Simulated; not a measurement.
# Sr2Ti2B: one candidate structure, part 2 of 3

Where does Sr2Ti2B go from the start given, ThCr2Si2 type (I4/mmm, No. 139)?

DFT PBE, scalar-relativistic, plane waves, PAW. Earlier steps stand in the parts before.

### 3 Rough relaxation on the coarse mesh

The input, input.yaml:

```yaml
crystal:
  lattice:
    - [-2.1106044726, 2.1106044726, 5.5377246062]
    - [2.1106044726, -2.1106044726, 5.5377246062]
    - [2.1106044726, 2.1106044726, -5.5377246062]
  atoms:
    - { symbol: Sr, position: [0.25, 0.75, 0.5] }
    - { symbol: Sr, position: [0.75, 0.25, 0.5] }
    - { symbol: Ti, position: [0.626, 0.626, 0.0] }
    - { symbol: Ti, position: [0.374, 0.374, 0.0] }
    - { symbol: B, position: [0.0, 0.0, 0.0] }
basis:
  ecutwfc: 420
kpoints:
  mp_grid: { grid: [6, 6, 6] }
hamiltonian:
  xc: pbe
scf:
  occupations: { method: gaussian, width: 0.1 }
  lower_state_search: "off"
output:
  forces: true
  stress: true
  eigenvalues: true
relax:
  adjacent_minimum: "off"
  f_tol: 0.04
  max_steps: 70
  cell: { stress_tol: 0.4 }
```

Command:

```bash
dft run input.yaml --threads 1 --pin off --max-ram 2560MiB --backend cpu --events-out ev --progress --plain --runs-dir out
```

The log of the run:

```text
Warning: RAYON_NUM_THREADS=1 ignored (pool sized by the plan → 1); use --threads N
basis.fft_grid_basis auto: the FFT boxes are laid along the combinations [[1, 0, 1], [0, 1, 1], [0, 0, 1]] of the cell's own vectors, 4.221, 4.221 and 6.291 Å long. The dense box has 30×30×45 points. Along the cell's own vectors, as sized, it would have 45×45×45, 2.25 times as many. Of the 16 symmetry operations that the crystal satisfies within crystal.symmetry.tolerance (time reversal apart; of a slab, those that keep its plane) the dense box along the cell's own vectors carries 16, and the one as laid loses 12 of those. basis.fft_grid_basis: typed keeps the cell's own vectors: state it where this run's energies or levels are differenced outside the engine with another run's, or held beside a run that keeps those vectors.
Engine: dft, aarch64-unknown-linux-gnu
Pseudopotentials: kind: paw
Pseudopotential: Sr, paw, valence charge 10, recommended cutoff 420 eV (normal), Sr.paw
Pseudopotential: Ti, paw, valence charge 12, recommended cutoff 420 eV (normal), Ti.paw
Pseudopotential: B, paw, valence charge 3, recommended cutoff 420 eV (normal), B.paw
Functional definition: PBE
  parameter kappa = 0.804
  parameter beta = 0.06672455060314922
  exchange = pbe_x(kappa = kappa, mu = beta*pi^2/3)
  correlation = pbe_c(beta = beta)
Crystal: 5 atoms, lattice volume = 98.675 Å³
Basis set: ecut = 420 eV, 1951 PW (Γ), FFT grids on a1+a3, a2+a3, a3, exchange–correlation on 60×60×90 points (8 copies of the dense FFT grid, shifted against one another)
Bands: 29, of which v1, the nominal top of the filled ones, is band 24 counted from 1 (23 counted from 0)
Symmetry: 16 space group operations
Space group: I4/mmm (ITA 139), of the structure as read, at distance tolerance 4.6e-5 Å
k-points: 30 of 216
Non-local potential: Sr, projectors of the file, l = 0: 3, l = 1: 2, l = 2: 2
Non-local potential: Ti, projectors of the file, l = 0: 3, l = 1: 2, l = 2: 3, l = 3: 1
Non-local potential: B, projectors of the file, l = 0: 2, l = 1: 2, l = 2: 1
PAW form: soft (Blöchl's): semilocal exchange-correlation on the pseudo side does not see the compensation charge
PAW one-centre angular grid: Sr, 110 points (default); XC on 64 Gauss nodes
PAW one-centre angular grid: Ti, 590 points (default); XC on 64 Gauss nodes
PAW one-centre angular grid: B, 110 points (default); XC on 64 Gauss nodes
Initial density: superposition of atomic densities (neutral atoms: chi_scale 0, normalization atom), corrected by the library's trained network
Initial wavefunctions: pseudopotential atomic-orbital guess
Functional: x = pbe(κ = 0.804, μ = 0.2195149727645171), c = pbe(β = 0.06672455060314922)
SCF iter   1: F=—  HF=-12228.764202 eV  |F-HF|=—  |Δ(HF+E_count)|=         —  Δρ=1.12e-2  dr2=2.38e-1  ethr=1.77e-3  ⟨swp⟩=8.1  Hψ=4696  notcnv=0
preconditioner: auto → Kerker (q_TF=auto, 2.411 Å⁻¹)  [metal: Δε(μ)=0.011 eV  Ē_g=9.489 eV  σ=0.100 eV  W_gap=0.06  n_scr=32 (ndim 8)  ℏωp=19.4 eV  f_vac=0.000  D(μ)=8.88/eV (n_scr^D=110)]
SCF iter   2: F=—  HF=-12228.732328 eV  |F-HF|=—  |Δ(HF+E_count)|=   3.19e-2  Δρ=4.91e-3  dr2=5.38e-2  ethr=5.07e-4  ⟨swp⟩=2.0  Hψ=1226  notcnv=0
SCF iter   3: F=—  HF=-12228.723845 eV  |F-HF|=—  |Δ(HF+E_count)|=   8.48e-3  Δρ=1.00e-3  dr2=2.58e-3  ethr=1.14e-4  ⟨swp⟩=2.1  Hψ=1103  notcnv=0
SCF iter   4: F=—  HF=-12228.723547 eV  |F-HF|=—  |Δ(HF+E_count)|=   2.98e-4  Δρ=3.38e-4  dr2=1.38e-4  ethr=5.49e-6  ⟨swp⟩=2.0  Hψ=1087  notcnv=0
SCF iter   5: F=—  HF=-12228.723549 eV  |F-HF|=—  |Δ(HF+E_count)|=   2.50e-6  Δρ=1.48e-4  dr2=2.19e-5  ethr=2.93e-7  ⟨swp⟩=2.6  Hψ=1560  notcnv=0
SCF iter   6: F=—  HF=-12228.723571 eV  |F-HF|=—  |Δ(HF+E_count)|=   2.14e-5  Δρ=3.14e-5  dr2=1.14e-6  ethr=4.66e-8  ⟨swp⟩=2.3  Hψ=1332  notcnv=0
SCF iter   7: F=-12228.723571 eV  HF=-12228.723571 eV  |F-HF|=1.36e-8  |Δ(HF+E_count)|=   1.66e-7  Δρ=8.30e-6  dr2=6.66e-8  ethr=2.13e-10  ⟨swp⟩=7.2  Hψ=4372  notcnv=0
SCF 1 converged in 7 iterations: F = -12228.723571 eV  dr2 = 6.66e-8
relax step   1: F+E_penalty+E_count = -12228.72357107 eV  Δ(F+E_penalty+E_count) = +0.000e0 eV  max|allowed force component| = 4.876e0 eV/Å  Δτ_max = 0.0000 Å  P = +11.728 GPa  Ω = 98.675 Å³  (7 SCF iters, dr2 threshold 1.00e-7 eV, accepted)
Crystal: 5 atoms, lattice volume = 101.559 Å³
Basis set: ecut = 420 eV, 2003 PW (Γ), FFT grids on a1+a3, a2+a3, a3, exchange–correlation on 60×60×90 points (8 copies of the dense FFT grid, shifted against one another)
Initial density: handed on by an earlier stage of this run
Initial wavefunctions: those handed on with the density
SCF iter   1: F=—  HF=-12231.231554 eV  |F-HF|=—  |Δ(HF+E_count)|=         —  Δρ=3.55e-2  dr2=2.88e0  ethr=3.10e-3  ⟨swp⟩=7.4  Hψ=4160  notcnv=0
preconditioner: auto → Kerker (q_TF=auto, 2.400 Å⁻¹)  [metal: Δε(μ)=0.018 eV  Ē_g=9.395 eV  σ=0.100 eV  W_gap=0.10  n_scr=32 (ndim 8)  ℏωp=19.1 eV  f_vac=0.000  D(μ)=7.21/eV (n_scr^D=78)]
SCF iter   2: F=—  HF=-12230.895332 eV  |F-HF|=—  |Δ(HF+E_count)|=   3.36e-1  Δρ=1.39e-2  dr2=4.00e-1  ethr=3.10e-3  ⟨swp⟩=2.7  Hψ=1352  notcnv=0  defer=4
SCF iter   3: F=—  HF=-12230.846847 eV  |F-HF|=—  |Δ(HF+E_count)|=   4.85e-2  Δρ=4.04e-3  dr2=1.87e-2  ethr=8.51e-4  ⟨swp⟩=2.6  Hψ=1213  notcnv=0  defer=4
SCF iter   4: F=—  HF=-12230.844909 eV  |F-HF|=—  |Δ(HF+E_count)|=   1.94e-3  Δρ=7.91e-4  dr2=1.84e-3  ethr=3.98e-5  ⟨swp⟩=2.2  Hψ=1183  notcnv=0  defer=4
SCF iter   5: F=—  HF=-12230.844800 eV  |F-HF|=—  |Δ(HF+E_count)|=   1.09e-4  Δρ=2.65e-4  dr2=9.69e-5  ethr=3.91e-6  ⟨swp⟩=2.0  Hψ=1059  notcnv=0  defer=4
SCF iter   6: F=—  HF=-12230.844814 eV  |F-HF|=—  |Δ(HF+E_count)|=   1.39e-5  Δρ=8.28e-5  dr2=6.97e-6  ethr=2.06e-7  ⟨swp⟩=2.4  Hψ=1362  notcnv=0  defer=4
SCF iter   7: F=—  HF=-12230.844814 eV  |F-HF|=—  |Δ(HF+E_count)|=   3.62e-7  Δρ=2.66e-5  dr2=8.22e-7  ethr=1.48e-8  ⟨swp⟩=2.0  Hψ=1423  notcnv=0  defer=4
SCF iter   8: F=-12230.844814 eV  HF=-12230.844814 eV  |F-HF|=1.97e-9  |Δ(HF+E_count)|=   1.41e-8  Δρ=6.16e-6  dr2=4.30e-8  ethr=1.06e-9  ⟨swp⟩=7.7  Hψ=4161  notcnv=0
SCF 2 converged in 8 iterations: F = -12230.844814 eV  dr2 = 4.30e-8
relax step   2: F+E_penalty+E_count = -12230.84481406 eV  Δ(F+E_penalty+E_count) = -2.121e0 eV  max|allowed force component| = 5.152e0 eV/Å  Δτ_max = 0.1950 Å  P = +9.195 GPa  Ω = 101.559 Å³  energy of the carried Pulay correction = -4.989e-4 eV  (8 SCF iters, dr2 threshold 5.00e-7 eV, accepted)
Crystal: 5 atoms, lattice volume = 104.439 Å³
Basis set: ecut = 420 eV, 2075 PW (Γ), FFT grids on a1+a3, a2+a3, a3, exchange–correlation on 60×60×90 points (8 copies of the dense FFT grid, shifted against one another)
SCF iter   1: F=—  HF=-12233.839142 eV  |F-HF|=—  |Δ(HF+E_count)|=         —  Δρ=4.88e-2  dr2=5.99e0  ethr=3.10e-3  ⟨swp⟩=8.1  Hψ=4323  notcnv=0
preconditioner: auto → Kerker (q_TF=auto, 2.388 Å⁻¹)  [metal: Δε(μ)=0.051 eV  Ē_g=9.565 eV  σ=0.100 eV  W_gap=0.28  n_scr=32 (ndim 8)  ℏωp=18.9 eV  f_vac=0.000  D(μ)=3.91/eV (n_scr^D=32)]
SCF iter   2: F=—  HF=-12233.147138 eV  |F-HF|=—  |Δ(HF+E_count)|=   6.92e-1  Δρ=1.95e-2  dr2=9.18e-1  ethr=3.10e-3  ⟨swp⟩=3.0  Hψ=1496  notcnv=0  defer=7
SCF iter   3: F=—  HF=-12233.018881 eV  |F-HF|=—  |Δ(HF+E_count)|=   1.28e-1  Δρ=4.36e-3  dr2=1.34e-2  ethr=1.95e-3  ⟨swp⟩=2.9  Hψ=1256  notcnv=0  defer=7
SCF iter   4: F=—  HF=-12233.019754 eV  |F-HF|=—  |Δ(HF+E_count)|=   8.73e-4  Δρ=1.07e-3  dr2=1.24e-3  ethr=2.84e-5  ⟨swp⟩=2.2  Hψ=1662  notcnv=0  defer=5
SCF iter   5: F=—  HF=-12233.019843 eV  |F-HF|=—  |Δ(HF+E_count)|=   8.87e-5  Δρ=2.34e-4  dr2=5.55e-5  ethr=2.65e-6  ⟨swp⟩=2.4  Hψ=1247  notcnv=0  defer=5
SCF iter   6: F=—  HF=-12233.019842 eV  |F-HF|=—  |Δ(HF+E_count)|=   9.65e-8  Δρ=6.66e-5  dr2=5.03e-6  ethr=1.18e-7  ⟨swp⟩=2.1  Hψ=1383  notcnv=0  defer=5
SCF iter   7: F=-12233.019843 eV  HF=-12233.019843 eV  |F-HF|=1.69e-7  |Δ(HF+E_count)|=   2.13e-7  Δρ=1.81e-5  dr2=4.64e-7  ethr=1.06e-9  ⟨swp⟩=9.1  Hψ=4552  notcnv=0
SCF 3 converged in 7 iterations: F = -12233.019843 eV  dr2 = 4.64e-7
relax step   3: F+E_penalty+E_count = -12233.01984254 eV  Δ(F+E_penalty+E_count) = -2.175e0 eV  max|allowed force component| = 4.280e0 eV/Å  Δτ_max = 0.1954 Å  P = +8.360 GPa  Ω = 104.439 Å³  energy of the carried Pulay correction = -9.829e-4 eV  (7 SCF iters, dr2 threshold 5.00e-7 eV, accepted)
[... from here on, the SCF cycles and remarks between the steps are left out ...]
relax step   4: F+E_penalty+E_count = -12232.80797713 eV  Δ(F+E_penalty+E_count) = +2.119e-1 eV  max|allowed force component| = 1.170e1 eV/Å  Δτ_max = 0.1945 Å  P = +16.850 GPa  Ω = 107.656 Å³  energy of the carried Pulay correction = -1.508e-3 eV  (8 SCF iters, dr2 threshold 5.00e-7 eV, rejected (line search))
relax step   5: F+E_penalty+E_count = -12233.76608136 eV  Δ(F+E_penalty+E_count) = -7.462e-1 eV  max|allowed force component| = 2.479e0 eV/Å  Δτ_max = 0.0718 Å  P = +7.390 GPa  Ω = 108.767 Å³  energy of the carried Pulay correction = -1.685e-3 eV  (10 SCF iters, accepted)
relax step   6: F+E_penalty+E_count = -12234.18953117 eV  Δ(F+E_penalty+E_count) = -4.234e-1 eV  max|allowed force component| = 3.078e-1 eV/Å  Δτ_max = 0.0641 Å  P = +7.418 GPa  Ω = 112.549 Å³  energy of the carried Pulay correction = -2.275e-3 eV  (7 SCF iters, dr2 threshold 5.00e-7 eV, accepted)
relax step   7: F+E_penalty+E_count = -12234.55611904 eV  Δ(F+E_penalty+E_count) = -3.666e-1 eV  max|allowed force component| = 8.045e-1 eV/Å  Δτ_max = 0.0290 Å  P = +5.778 GPa  Ω = 117.353 Å³  energy of the carried Pulay correction = -2.996e-3 eV  (6 SCF iters, dr2 threshold 5.00e-7 eV, accepted)
relax step   8: F+E_penalty+E_count = -12234.95216008 eV  Δ(F+E_penalty+E_count) = -3.960e-1 eV  max|allowed force component| = 2.371e-1 eV/Å  Δτ_max = 0.0133 Å  P = +2.916 GPa  Ω = 122.996 Å³  energy of the carried Pulay correction = -3.802e-3 eV  (7 SCF iters, dr2 threshold 5.00e-7 eV, accepted)
relax step   9: F+E_penalty+E_count = -12235.21212912 eV  Δ(F+E_penalty+E_count) = -2.600e-1 eV  max|allowed force component| = 2.295e-1 eV/Å  Δτ_max = 0.0339 Å  P = +1.355 GPa  Ω = 126.521 Å³  energy of the carried Pulay correction = -4.286e-3 eV  (6 SCF iters, dr2 threshold 5.00e-7 eV, accepted)
relax step  10: F+E_penalty+E_count = -12235.37227495 eV  Δ(F+E_penalty+E_count) = -1.601e-1 eV  max|allowed force component| = 1.220e-1 eV/Å  Δτ_max = 0.0237 Å  P = -0.196 GPa  Ω = 127.749 Å³  energy of the carried Pulay correction = -4.451e-3 eV  (6 SCF iters, dr2 threshold 5.00e-7 eV, accepted)
relax step  11: F+E_penalty+E_count = -12235.44200438 eV  Δ(F+E_penalty+E_count) = -6.973e-2 eV  max|allowed force component| = 5.068e-1 eV/Å  Δτ_max = 0.0289 Å  P = -0.571 GPa  Ω = 123.434 Å³  energy of the carried Pulay correction = -3.863e-3 eV  (7 SCF iters, dr2 threshold 5.00e-7 eV, accepted)
relax step  12: F+E_penalty+E_count = -12235.45413757 eV  Δ(F+E_penalty+E_count) = -1.213e-2 eV  max|allowed force component| = 3.175e-2 eV/Å  Δτ_max = 0.0094 Å  P = -0.291 GPa  Ω = 121.457 Å³  energy of the carried Pulay correction = -3.586e-3 eV  (6 SCF iters, dr2 threshold 5.00e-7 eV, accepted)
relax step  13: F+E_penalty+E_count = -12235.59032986 eV  Δ(F+E_penalty+E_count) = -1.362e-1 eV  max|allowed force component| = 2.545e-1 eV/Å  Δτ_max = 0.0000 Å  P = +1.163 GPa  Ω = 121.457 Å³  stress off target by 3.32e0 GPa  SCF on the basis re-selected at this cell (its energy is not comparable with the rows above)  (7 SCF iters)
relax step  14: F+E_penalty+E_count = -12235.62222685 eV  Δ(F+E_penalty+E_count) = -3.190e-2 eV  max|allowed force component| = 1.987e-1 eV/Å  Δτ_max = 0.0100 Å  P = +0.755 GPa  Ω = 121.055 Å³  energy of the carried Pulay correction = +2.368e-5 eV  (6 SCF iters, dr2 threshold 5.00e-7 eV, accepted)
relax step  15: F+E_penalty+E_count = -12235.62911883 eV  Δ(F+E_penalty+E_count) = -6.892e-3 eV  max|allowed force component| = 5.517e-2 eV/Å  Δτ_max = 0.0028 Å  P = -0.066 GPa  Ω = 123.628 Å³  energy of the carried Pulay correction = -4.111e-4 eV  (6 SCF iters, dr2 threshold 5.00e-7 eV, accepted)
relax step  16: F+E_penalty+E_count = -12235.62988698 eV  Δ(F+E_penalty+E_count) = -7.681e-4 eV  max|allowed force component| = 1.539e-2 eV/Å  Δτ_max = 0.0003 Å  P = +0.006 GPa  Ω = 122.894 Å³  energy of the carried Pulay correction = -2.881e-4 eV  (6 SCF iters, dr2 threshold 1.90e-7 eV, accepted)
iter 1 solved again at ethr=1.53e-5 eV; its pass at ethr=3.10e-3 eV (dr2=7.18e-3 eV) is discarded
SCF iter   1: F=—  HF=-12235.630229 eV  |F-HF|=—  |Δ(HF+E_count)|=         —  Δρ=1.44e-4  dr2=9.07e-7  ethr=1.53e-5  ⟨swp⟩=2.7  Hψ=6979  notcnv=0
eigensolver tolerance schedule: the retry pair's looser diagonalisation over-reported the residual by 7918.35 of it (diagonalisation noise at an unbounded share of the residual, at the tolerance the schedule requests for it); recorded, not acted on — ethr = c·dr2/N_el stays at c = 1.0e-1
preconditioner: auto → Kerker (q_TF=auto, 2.324 Å⁻¹)  [metal: Δε(μ)=0.007 eV  Ē_g=2.821 eV  σ=0.100 eV  W_gap=0.04  n_scr=24 (ndim 8)  ℏωp=13.0 eV  f_vac=0.000  D(μ)=5.59/eV (n_scr^D=50)]
SCF iter   2: F=—  HF=-12235.630221 eV  |F-HF|=—  |Δ(HF+E_count)|=   7.05e-6  Δρ=7.27e-5  dr2=1.89e-7  ethr=1.93e-9  ⟨swp⟩=3.9  Hψ=2294  notcnv=0
SCF iter   3: F=—  HF=-12235.630251 eV  |F-HF|=—  |Δ(HF+E_count)|=   2.96e-5  Δρ=2.55e-5  dr2=2.58e-8  ethr=4.02e-10  ⟨swp⟩=2.0  Hψ=1035  notcnv=0
iter 4 did not close the SCF: its close was put off for the readings that it lacked (scf_convergence_deferred on its scf_iter line)
SCF iter   4: F=-12235.630255 eV  HF=-12235.630255 eV  |F-HF|=5.64e-11  |Δ(HF+E_count)|=   4.13e-6  Δρ=5.71e-7  dr2=4.14e-10  ethr=5.50e-11  ⟨swp⟩=2.0  Hψ=1102  notcnv=0
iter 5 did not close the SCF: its close was put off for the readings that it lacked (scf_convergence_deferred on its scf_iter line)
SCF iter   5: F=-12235.630255 eV  HF=-12235.630255 eV  |F-HF|=7.28e-12  |Δ(HF+E_count)|=  2.09e-10  Δρ=2.36e-7  dr2=8.06e-11  ethr=1.00e-12  ⟨swp⟩=2.3  Hψ=1308  notcnv=0
SCF iter   6: F=-12235.630255 eV  HF=-12235.630255 eV  |F-HF|=0.00e0  |Δ(HF+E_count)|=  7.28e-12  Δρ=5.49e-8  dr2=6.37e-12  ethr=1.00e-12  ⟨swp⟩=2.5  Hψ=2665  notcnv=0
SCF 17 converged in 6 iterations: F = -12235.630255 eV  dr2 = 6.37e-12
relax step  17: F+E_penalty+E_count = -12235.63025526 eV  Δ(F+E_penalty+E_count) = -3.683e-4 eV  max|allowed force component| = 1.505e-2 eV/Å  Δτ_max = 0.0000 Å  P = +0.007 GPa  Ω = 122.894 Å³  stress off target by 2.17e-2 GPa  SCF on the basis re-selected at this cell (its energy is not comparable with the rows above)  (6 SCF iters)
basis re-selected at this cell: Δ(F+E_penalty+E_count) = -3.683e-4 eV, ΔP = +0.001 GPa vs the last step (what re-selecting the basis moved, of the pressure what is left beyond the Pulay correction that the steps carried, after the strain that the cell walked since its last selection, with what the two solves' SCF thresholds leave and, on support functions, any second-order correction that the steps lacked; it is no measure of the basis error at this ecutwfc). This SCF's stress stands 2.17e-2 GPa from its target on what of the cell is left free (relax.cell.stress_tol is 4.00e-1 GPa) and its largest allowed force component is 1.50e-2 eV/Å (relax.f_tol is 4.00e-2 eV/Å): within both
SCF converged after 6 iterations
Free energy (F): -12235.630255 eV
Harris-Foulkes:  -12235.630255 eV  (|F-HF|=0.00e0)
Internal energy: -12235.602293 eV  (E = F + TS)
E sigma→0 (E₀):  -12235.616274 eV
Entropy (-TS):   -0.027963 eV (-5.593 meV/atom)
Fermi energy:    8.440588 eV
--- Per-component energies (eV) ---
  E_band       = -596.473644
  E_kinetic    = 1082.372068
  E_local      = -3828.639827  (includes V_loc(G=0)·N_el)
  E_nonlocal   = 440.639754
  E_hartree    = 1371.048282
  E_xc         = -569.287688
  E_vxc        = -600.620216  (∫ρ·V_xc dr)
  E_paw        = -7567.503689  (= ΣΔE_a)
  E_vpaw       = -432.322119  (= ΣTr[D̂ρ^β])
  E_aug_tail   = 0.000244  (compensation charges beyond the density's cutoff)
  E_ewald      = -3164.231437
  E_smearing   = -0.027963  (= −TS)
  E_closure    = 0.000000  (closes the sum)
  Σ components = -12235.630255   (vs F -12235.630255, Δ=0.00e0)
--- Forces (eV/Å), atoms counted from 1 ---
  atom   1  Sr     0.00000000    -0.00000000     0.00000000
  atom   2  Sr    -0.00000000     0.00000000    -0.00000000
  atom   3  Ti     0.00000000     0.00000000     0.01504515
  atom   4  Ti    -0.00000000    -0.00000000    -0.01504515
  atom   5  B     -0.00000000    -0.00000000     0.00000000
  max |Σ_I F_I| component: 8.67e-18 eV/Å
--- Stress (GPa, compression-positive) ---
       -0.000969      -0.000000       0.000000
       -0.000000      -0.000969      -0.000000
        0.000000      -0.000000       0.021700
  P = ⅓ Tr σ = 0.0066 GPa (0.066 kbar)
--- Band table (eV; the first three rows and the last of 30) ---
  k-point 0: bands = ["-48.2714", "-47.2427", "-27.5942", "-26.8180", "-25.6879", "-24.4013", "-24.4013", "-23.7966", "-23.7966", "-22.1661", "-10.4673", "-10.4673", "-9.5196", "-8.7345", "-8.3149", "-8.3149", "2.4015", "6.0965", "6.4584", "7.0929", "7.7120", "7.7120", "8.4891", "8.9139", "9.1246", "9.4383", "9.4383", "9.5861", "9.7810"]
  k-point 1: bands = ["-48.2712", "-47.2426", "-27.4990", "-26.9165", "-25.6880", "-24.4035", "-24.4034", "-23.7981", "-23.7979", "-22.1657", "-10.5931", "-9.9263", "-9.4192", "-9.0709", "-8.8294", "-8.2473", "2.7799", "6.5742", "7.2466", "7.3878", "7.4704", "7.6956", "7.9088", "8.4107", "9.1266", "9.6464", "9.8764", "9.9898", "10.2674"]
  k-point 2: bands = ["-48.2709", "-47.2423", "-27.2999", "-27.1050", "-25.6886", "-24.4080", "-24.4076", "-23.8012", "-23.8006", "-22.1651", "-10.8313", "-10.3689", "-9.2093", "-9.0120", "-8.7238", "-8.1084", "3.5217", "6.7063", "7.0505", "7.3644", "7.5785", "7.7722", "8.6176", "8.9827", "9.3329", "9.4273", "9.9240", "10.2390", "10.3660"]
  k-point 29: bands = ["-48.2714", "-47.2427", "-27.5930", "-26.8180", "-25.6907", "-24.4013", "-24.4013", "-23.7965", "-23.7965", "-22.1638", "-10.4674", "-10.4674", "-9.5231", "-8.7344", "-8.3148", "-8.3148", "2.5555", "5.4037", "6.2909", "7.8404", "7.8404", "7.9142", "8.3165", "8.8551", "8.9927", "9.6036", "9.6036", "9.6213", "10.2198"]
--- Relaxed structure (15 steps of the walk, 14 accepted, 2 SCFs on fresh bases) ---
  F+E_penalty+E_count = -12235.63025526 eV   max|allowed force component| = 1.505e-2 eV/Å   (the final SCF, on the basis selected at the relaxed cell)
  cell:  # Å, volume = 122.8939 Å³
    - [-2.054803164453447, 2.054803164453447, 7.276622735288125]
    - [2.054803164453447, -2.054803164453447, 7.276622735288125]
    - [2.054803164453447, 2.054803164453447, -7.276622735288125]
  atoms:
    - { symbol: Sr, position: [0.25000000000000006, 0.7499999999999998, 0.4999999999999999] }
    - { symbol: Sr, position: [0.7499999999999998, 0.25000000000000006, 0.4999999999999999] }
    - { symbol: Ti, position: [0.5665260522754685, 0.5665260522754685, 1.2955275762744588e-33] }
    - { symbol: Ti, position: [0.4334739477245315, 0.4334739477245315, 1.774291435989252e-33] }
    - { symbol: B, position: [1.0337436181485537e-18, 1.0337436181485541e-18, 5.703134959053379e-37] }
```

Run time: 95 s. Hardware: 1 thread of Arm Neoverse V2, shared host; peak memory 0.42 GiB.

Relaxation path:

```
step  energy from step 1 (eV/cell)  largest force component (eV/Å)  pressure (GPa)  volume (Å³)
   1                        0.0000                          4.8756           11.73        98.67
   2                       -2.1212                          5.1522            9.20       101.56
   3                       -4.2963                          4.2803            8.36       104.44
   4                       -4.0844                         11.7046           16.85       107.66
   5                       -5.0425                          2.4787            7.39       108.77
   6                       -5.4660                          0.3078            7.42       112.55
   7                       -5.8325                          0.8045            5.78       117.35
   8                       -6.2286                          0.2371            2.92       123.00
   9                       -6.4886                          0.2295            1.36       126.52
  10                       -6.6487                          0.1220           -0.20       127.75
  11                       -6.7184                          0.5068           -0.57       123.43
  12                       -6.7306                          0.0317           -0.29       121.46
  13                       -6.8668                          0.2545            1.16       121.46
  14                       -6.8987                          0.1987            0.76       121.06
  15                       -6.9055                          0.0552           -0.07       123.63
  16                       -6.9063                          0.0154            0.01       122.89
  17                       -6.9067                          0.0150            0.01       122.89
```

Step 1 is the start. Steps 13, 17 each repeat the geometry before them on a plane-wave basis chosen anew, so the energy can jump there without any move. Step 4 was tried and not accepted.

Lengths and angles in the start's conventional setting:

|  | before | after | change |
| --- | --- | --- | --- |
| a (Å) | 4.221 | 4.110 | -2.6 % |
| b (Å) | 4.221 | 4.110 | -2.6 % |
| c (Å) | 11.075 | 14.553 | +31.4 % |
| volume (Å³/atom) | 19.73 | 24.58 | +24.5 % |
| shortest distance (Å) | 2.518 | 1.936 | -23.1 % |
| space group (0.01 Å) | I4/mmm | I4/mmm | same |

Forces and stress were held to the start's 16 operations: a distortion of lower symmetry was not tested.

(Part 2 of 3 ends here.)
